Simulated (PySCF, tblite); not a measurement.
**C₃H₁₀Ge₂Si: geometry, infrared bands and NMR shifts**

Wanted: the infrared bands and NMR shifts of C₃H₁₀Ge₂Si (`[GeH3][GeH2][Si@@H]1C=CC1`), by calculation.

Programs: tblite 0.8.0 and PySCF 2.14.0, with density-fitted response routines of our own. Each step states its level of theory. These are calculated values for one molecule in the gas phase, unless marked as measured. Atoms are numbered from 0 throughout.

### Step 1. The molecule as given

16 atoms, charge 0, multiplicity 1; geometry from: force field or distance geometry start.

Bonds of the start (Å): Ge0–Ge1 2.40, Ge1–Si2 2.30, Si2–C3 1.85, C3–C4 1.41, C4–C5 1.50, C5–Si2 1.73, Ge0–H6 1.56, Ge0–H7 1.55, Ge0–H8 1.55, Ge1–H9 1.53, Ge1–H10 1.56, Si2–H11 1.48, C3–H12 1.07, C4–H13 1.08, C5–H14 1.10, C5–H15 1.12.

### Step 2. Geometry optimisation with GFN2-xTB

The job: settings as JSON, then the geometry in Å.

```
{"job": {"kind": "relax", "xc": "GFN2-xTB", "basis": "xTB"}, "charge": 0, "multiplicity": 1}
Ge     2.352800     0.640000     0.312600
Ge     1.186100    -0.698900    -1.303000
Si    -1.060400    -0.666200    -0.806500
C     -1.612300     1.019500    -0.271800
C     -1.786000     0.659600     1.079700
C     -1.398600    -0.781300     0.884400
H      1.789800     2.092000     0.252900
H      2.115200     0.064500     1.734500
H      3.865700     0.645400    -0.005500
H      1.422500    -0.131400    -2.709400
H      1.708400    -2.163300    -1.221700
H     -2.019900    -1.356700    -1.696000
H     -1.741500     1.944800    -0.794000
H     -2.093900     1.223400     1.942000
H     -2.247900    -1.451800     1.104300
H     -0.487800    -1.030700     1.486000
```

Command:

```
$ OMP_NUM_THREADS=1 python probes_run.py task.json out
```

The driver reads the jobs from task.json and runs them one after another.

Standard output:

```text
step      E/eV     max force
  0    -462.37039    7.215
  1    -463.02390    2.273
  2    -463.13856    0.990
  3    -463.25226    1.210
  4    -463.36335    0.792
  5    -463.42100    0.677
  6    -463.45948    0.461
  7    -463.47738    0.291
  8    -463.48946    0.284
  9    -463.50073    0.275
 10    -463.51022    0.254
 11    -463.51683    0.196
 12    -463.52161    0.158
 13    -463.52550    0.135
 14    -463.52795    0.098
 15    -463.52922    0.089
 16    -463.53009    0.076
 17    -463.53095    0.077
 18    -463.53180    0.092
 19    -463.53243    0.074
 20    -463.53279    0.052
 21    -463.53307    0.045
 22    -463.53341    0.055
 23    -463.53378    0.063
 24    -463.53415    0.065
 25    -463.53456    0.072
 26    -463.53507    0.059
 27    -463.53561    0.064
 28    -463.53597    0.042
 29    -463.53613    0.027
 30    -463.53622    0.025
 31    -463.53635    0.036
 32    -463.53656    0.045
 33    -463.53684    0.059
 34    -463.53717    0.056
 35    -463.53747    0.047
 36    -463.53771    0.046
 37    -463.53791    0.041
 38    -463.53813    0.042
 39    -463.53844    0.046
 40    -463.53887    0.071
 41    -463.53934    0.074
 42    -463.53974    0.042
 43    -463.54009    0.048
 44    -463.54048    0.062
 45    -463.54100    0.101
 46    -463.54158    0.101
 47    -463.54209    0.061
 48    -463.54250    0.067
 49    -463.54294    0.069
 50    -463.54350    0.079
 51    -463.54411    0.073
 52    -463.54460    0.063
 53    -463.54497    0.053
 54    -463.54532    0.053
 55    -463.54563    0.052
 56    -463.54588    0.037
 57    -463.54607    0.039
 58    -463.54628    0.041
 59    -463.54659    0.050
 60    -463.54696    0.045
 61    -463.54724    0.031
 62    -463.54740    0.023
 63    -463.54750    0.021
 64    -463.54762    0.033
 65    -463.54783    0.047
 66    -463.54811    0.049
 67    -463.54841    0.058
 68    -463.54865    0.049
 69    -463.54882    0.029
 70    -463.54894    0.030
 71    -463.54902    0.025
 72    -463.54910    0.033
 73    -463.54920    0.036
 74    -463.54932    0.040
 75    -463.54947    0.041
 76    -463.54959    0.027
 77    -463.54968    0.025
 78    -463.54974    0.022
 79    -463.54981    0.022
 80    -463.54988    0.019
 81    -463.54993    0.013
 82    -463.54995    0.012
 83    -463.54997    0.010
```

Step by step: (not every step is listed)

```tsv
step	energy from step 0 (eV)	largest force (eV/Å)
0	0.0000	7.2152
1	-0.6535	2.2726
2	-0.7682	0.9903
3	-0.8819	1.2099
4	-0.9930	0.7918
5	-1.0506	0.6768
6	-1.0891	0.4612
7	-1.1070	0.2909
8	-1.1191	0.2844
15	-1.1588	0.0888
22	-1.1630	0.0550
29	-1.1657	0.0269
36	-1.1673	0.0458
43	-1.1697	0.0479
50	-1.1731	0.0793
57	-1.1757	0.0394
64	-1.1772	0.0328
71	-1.1786	0.0250
78	-1.1793	0.0220
79	-1.1794	0.0216
80	-1.1795	0.0188
81	-1.1795	0.0135
82	-1.1796	0.0124
83	-1.1796	0.0102
```

Distances of close pairs at the start and the end, largest changes first:

```tsv
bond	before (Å)	after (Å)	change (Å)
Si2–C5	1.728	1.933	+0.205
C3–C4	1.409	1.334	-0.076
Ge0–H6	1.558	1.501	-0.057
Ge1–Si2	2.301	2.354	+0.054
Ge0–H7	1.552	1.503	-0.050
Ge0–H8	1.546	1.503	-0.043
Ge1–H10	1.557	1.516	-0.041
Si2–C3	1.853	1.892	+0.039
```

The next job starts from the end point, and lists it.

### Step 3. Harmonic vibrations with GFN2-xTB

The job: settings as JSON, then the geometry in Å.

```
{"job": {"kind": "ir", "xc": "GFN2-xTB", "basis": "xTB"}, "charge": 0, "multiplicity": 1}
Ge     2.636995     0.596982     0.222933
Ge     1.212877    -0.626632    -1.245796
Si    -1.106796    -0.626663    -0.842587
C     -1.840732     1.025289    -0.283739
C     -2.033189     0.618239     0.971651
C     -1.592167    -0.814342     1.018967
H      2.283467     2.053400     0.311353
H      2.596271     0.119775     1.647182
H      4.097166     0.583795    -0.132735
H      1.502856    -0.128605    -2.646739
H      1.772113    -2.031787    -1.345450
H     -1.868503    -1.440871    -1.800824
H     -2.050993     2.001119    -0.691826
H     -2.420064     1.172640     1.814832
H     -2.404993    -1.498968     1.253068
H     -0.791905    -0.994428     1.738299
```

Standard output:

```text
mode    cm-1     km/mol
  1     -15.7      0.07
  2      31.3      0.48
  3      40.0      0.03
  4     102.4      2.83
  5     111.7      2.28
  6     241.8      1.68
  7     248.6     22.61
  8     286.1      3.18
  9     347.6     17.64
 10     378.8     21.38
 11     380.6      8.20
 12     503.7     46.76
 13     558.5    393.74
 14     590.9    387.53
 15     604.3     63.88
 16     616.0    170.43
 17     674.8     34.15
 18     697.3    192.08
 19     797.3     67.96
 20     800.8    414.67
 21     816.3     68.35
 22     873.2    137.52
 23     874.3    152.48
 24     876.6     57.85
 25     883.0    146.16
 26    1014.1     11.63
 27    1062.8      3.78
 28    1066.0      3.50
 29    1178.0      4.06
 30    1249.9      1.45
 31    1457.8      4.20
 32    1605.8      8.37
 33    1840.1    338.62
 34    1907.6    303.74
 35    1909.8    476.68
 36    1999.1    580.11
 37    2009.0    587.48
 38    2166.8    404.59
 39    2958.8     45.07
 40    2995.2     37.44
 41    3046.6     61.05
 42    3074.9     65.82
```

The strongest bands and the atoms that carry them (share of the mass-weighted mode):

```tsv
cm⁻¹	km/mol	atoms
558	393.7	H11 62 %
591	387.5	H10 42 %, Si2 23 %
801	414.7	H6 23 %, H8 23 %, H7 23 %
1840	338.6	H10 53 %, H9 42 %
1910	476.7	H9 51 %, H10 29 %
1999	580.1	H8 54 %, H7 42 %
2009	587.5	H6 69 %, H7 23 %
2167	404.6	H11 97 %
```

### Step 4. Shielding tensors: PBE0/pcSseg-1

The job, as its differences from that of step 3:

```diff
@@ -1,2 +1,2 @@
-{"job": {"kind": "ir", "xc": "GFN2-xTB", "basis": "xTB"}, "charge": 0, "multiplicity": 1}
+{"job": {"kind": "nmr", "xc": "PBE0", "basis": "pcSseg-1"}, "charge": 0, "multiplicity": 1}
 Ge     2.636995     0.596982     0.222933
```

Method: GIAO PBE0/pcSseg-1 NMR shielding, non-relativistic, gas phase.

Standard output:

```text
coarse grid: 61504 points
cycle   1  E = -4562.4298311241  dE = -7.895e-01  |g| = 1.210e+00  |ddm| = 3.840e+00
cycle   2  E = -4562.3758715253  dE =  5.396e-02  |g| = 1.208e+00  |ddm| = 1.273e+00
cycle   3  E = -4562.5320116211  dE = -1.561e-01  |g| = 1.355e-01  |ddm| = 9.110e-01
cycle   4  E = -4562.5357687033  dE = -3.757e-03  |g| = 4.857e-02  |ddm| = 1.958e-01
cycle   5  E = -4562.5363107645  dE = -5.421e-04  |g| = 7.058e-03  |ddm| = 5.010e-02
cycle   6  E = -4562.5363180048  dE = -7.240e-06  |g| = 2.237e-03  |ddm| = 8.811e-03
final grid: 125352 points
cycle   7  E = -4562.5363002389  dE =  1.715e-06  |g| = 3.432e-03  |ddm| = 5.997e-03
cycle   8  E = -4562.5362940054  dE =  6.233e-06  |g| = 5.992e-03  |ddm| = 8.331e-03
cycle   9  E = -4562.5363033289  dE = -9.324e-06  |g| = 4.390e-04  |ddm| = 5.093e-03
cycle  10  E = -4562.5363033813  dE = -5.242e-08  |g| = 8.275e-05  |ddm| = 5.617e-04
cycle  11  E = -4562.5363033821  dE = -7.503e-10  |g| = 3.752e-06  |ddm| = 4.838e-05
converged SCF energy = -4562.5363033821

GIAO shielding tensors (ppm)
atom      isotropic    diamagn.    paramagn.     s11        s22        s33       span
  0 Ge    1683.183    2755.439   -1072.256   1647.804   1672.920   1728.825     81.021
  1 Ge    1715.968    2757.385   -1041.417   1672.222   1712.455   1763.227     91.005
  2 Si     371.956     878.521    -506.564    331.043    363.375    421.450     90.407
  3 C       43.018     257.486    -214.467    -62.111     38.234    152.933    215.043
  4 C       23.118     259.258    -236.141    -95.146     23.961    140.538    235.685
  5 C      164.636     253.344     -88.707    149.147    163.279    181.483     32.336
  6 H       28.464      29.311      -0.847     21.303     23.383     40.705     19.402
  7 H       28.472      29.323      -0.851     21.276     23.436     40.703     19.426
  8 H       28.328      28.649      -0.321     21.274     22.361     41.349     20.075
  9 H       28.317      29.669      -1.352     21.152     22.915     40.882     19.731
 10 H       28.331      29.647      -1.316     21.269     22.852     40.871     19.602
 11 H       26.074      27.607      -1.533     22.585     24.308     31.330      8.746
 12 H       25.562      31.667      -6.106     24.026     25.723     26.936      2.910
 13 H       24.466      31.402      -6.936     23.359     23.865     26.175      2.816
 14 H       29.551      29.695      -0.144     26.227     26.842     35.583      9.356
 15 H       29.737      32.366      -2.629     25.344     30.183     33.686      8.342
```

Run time: 86 s. Hardware: 1 thread of Arm Neoverse N1, shared host; peak memory 0.93 GiB.

Shifts follow as δ = σ(reference) − σ, with reference shieldings (ppm) from runs at the same level and on the same kind of geometry: ¹H TMS 31.72, ¹³C TMS 186.9, ²⁹Si TMS 349.2, ⁷³Ge GeMe4 1331. The references are single molecules in the gas phase. Atoms listed in one row are averaged.

```tsv
atoms	environment	σ (ppm)	δ (ppm)
C4	alkene CH	23.1	163.8
C3	alkene CH	43.0	143.9
C5	allylic sp3 CH2 bonded to Si	164.6	22.3
H13	hydrogen on an alkene CH	24.47	7.25
H12	hydrogen on an alkene CH	25.56	6.16
H11	hydrogen on a silicon bonded to 2 C, Ge, in a 4-membered ring	26.07	5.64
H9	hydrogen on a germanium bonded to Ge, Si	28.32	3.40
H10	hydrogen on a germanium bonded to Ge, Si	28.33	3.39
H6, H7, H8	hydrogen on a germanium bonded to Ge	28.42	3.30
H14	hydrogen on an allylic sp3 CH2 bonded to Si	29.55	2.17
H15	hydrogen on an allylic sp3 CH2 bonded to Si	29.74	1.98
Ge0	germanium bonded to Ge, 3 H	1683	-352
Ge1	germanium bonded to Ge, Si, 2 H	1716	-385
Si2	silicon bonded to 2 C, Ge, H, in a 4-membered ring	372.0	-22.8
```

Charges from the same density, by scheme (e):

```tsv
atoms	Mulliken	IAO	Hirshfeld	ESP fit
Ge0	0.04	0.22	0.20	0.21
Ge1	-0.31	0.06	0.14	-0.06
Si2	0.76	0.64	0.28	0.49
C3	-0.37	-0.42	-0.15	-0.47
C4	-0.12	-0.11	-0.03	0.09
C5	-0.49	-0.53	-0.16	-0.46
```

Mayer bond orders: Ge0–Ge1 0.92, Ge1–Si2 0.86, Si2–C3 0.94, C3–C4 1.80, C4–C5 1.01, C5–Si2 0.90.

Ring of atoms Si2, C3, C4, C5: NICS(0) 2.0, NICS(1) -1.8, NICS(1)zz 2.2 ppm (means of both faces).

The fields below are evaluated on a grid from the run's orbitals.

Frontier orbitals at PBE0/pcSseg-1, with the share of their density that lies nearest to each atom:

```tsv
orbital	energy (eV)	lies on
HOMO	-7.59	C3, C4 about 29 % each; Ge1 9 %; Si2 7 %
LUMO	-0.39	Si2 18 %; Ge1 14 %; C3, C4 about 10 % each
```

ELF in a plane through or near 7 of the atoms.

Ten even steps from ' ' (0.00) to '@' (1.00):
```
                                                        
                                                        
                                                        
                                                        
                                  ..++%%**              
                ......            --@@@@@@--            
      ..++++--::::----..      ..::**@@@@@@++            
      %%@@@@@@..==::::::      ::++++++%%##..            
    ::@@@@@@@@::==**..--      ..++==..++==..            
    ..@@@@@@@@::--::++**--      ::++**++--..            
      --%%%%**==++%%**--++++--::--::....                
              ..==::++**..%%::++::::::                  
                ::..**==..%%::##**..::                  
                ..--..::::##++::**@@%%::                
                ..::----::::--%%@@@@@@%%..              
                  ......    ..%%@@@@@@%%..              
                              ==@@@@@@--                
                                ::::..                  
                                                        
                                                        
```
The map spans 13.4 Å across and 10.2 Å up, centred on the molecule. Atoms in the plane (x, y in Å): Ge0 (-2.6, 0.8), Ge1 (-1.4, -1.2), Si2 (1.0, -1.2), C4 (2.1, 0.9), H8 (-4.1, 0.7), H11 (1.6, -2.5), H13 (2.6, 1.9).

On the surface of density 0.002 e/bohr³ the electrostatic potential runs from -0.44 V near C3 to 0.97 V near Si2.

### Step 5. Results

```
                                                              quantity                                               value
                             strongest single infrared mode (GFN2-xTB)                               2009 cm⁻¹, 587 km/mol
                                          zero-point energy (GFN2-xTB)                                       64.2 kcal/mol
                                ¹³C shifts against TMS (PBE0/pcSseg-1)                              163.8, 143.9, 22.3 ppm
¹H shifts against TMS (PBE0/pcSseg-1, means over atoms taken as alike)  7.25, 6.16, 5.64, 3.40, 3.39, 3.30, 2.17, 1.98 ppm
                             ⁷³Ge shifts against GeMe4 (PBE0/pcSseg-1)                                      -352, -385 ppm
                               ²⁹Si shifts against TMS (PBE0/pcSseg-1)                                           -22.8 ppm
                                 surface potential, least and greatest                                  -0.44 V and 0.97 V
```

What this shows: Relaxing lowered the energy by 1.180 eV in 83 steps; the close pair that moved most is Si2–C5, from 1.728 to 1.933 Å. The lowest mode is slightly imaginary (16i cm⁻¹), a soft motion within the noise of the Hessian, so the minimum is not strictly shown. The strongest single mode, at 2009 cm⁻¹, moves mainly H6. Unscaled tight-binding wavenumbers are off by several per cent, some by more. Its intensities can rank the bands wrongly. At PBE0/pcSseg-1: The largest span, 236 ppm, is at C4, where the paramagnetic term is -236 ppm. By nearest atom (PBE0/pcSseg-1), the HOMO sits on C3, C4 about 29 % each; Ge1 9 % and the LUMO on Si2 18 %; Ge1 14 %. Spin-orbit coupling is left out, which matters for shieldings and couplings at and beside the heavy atoms.
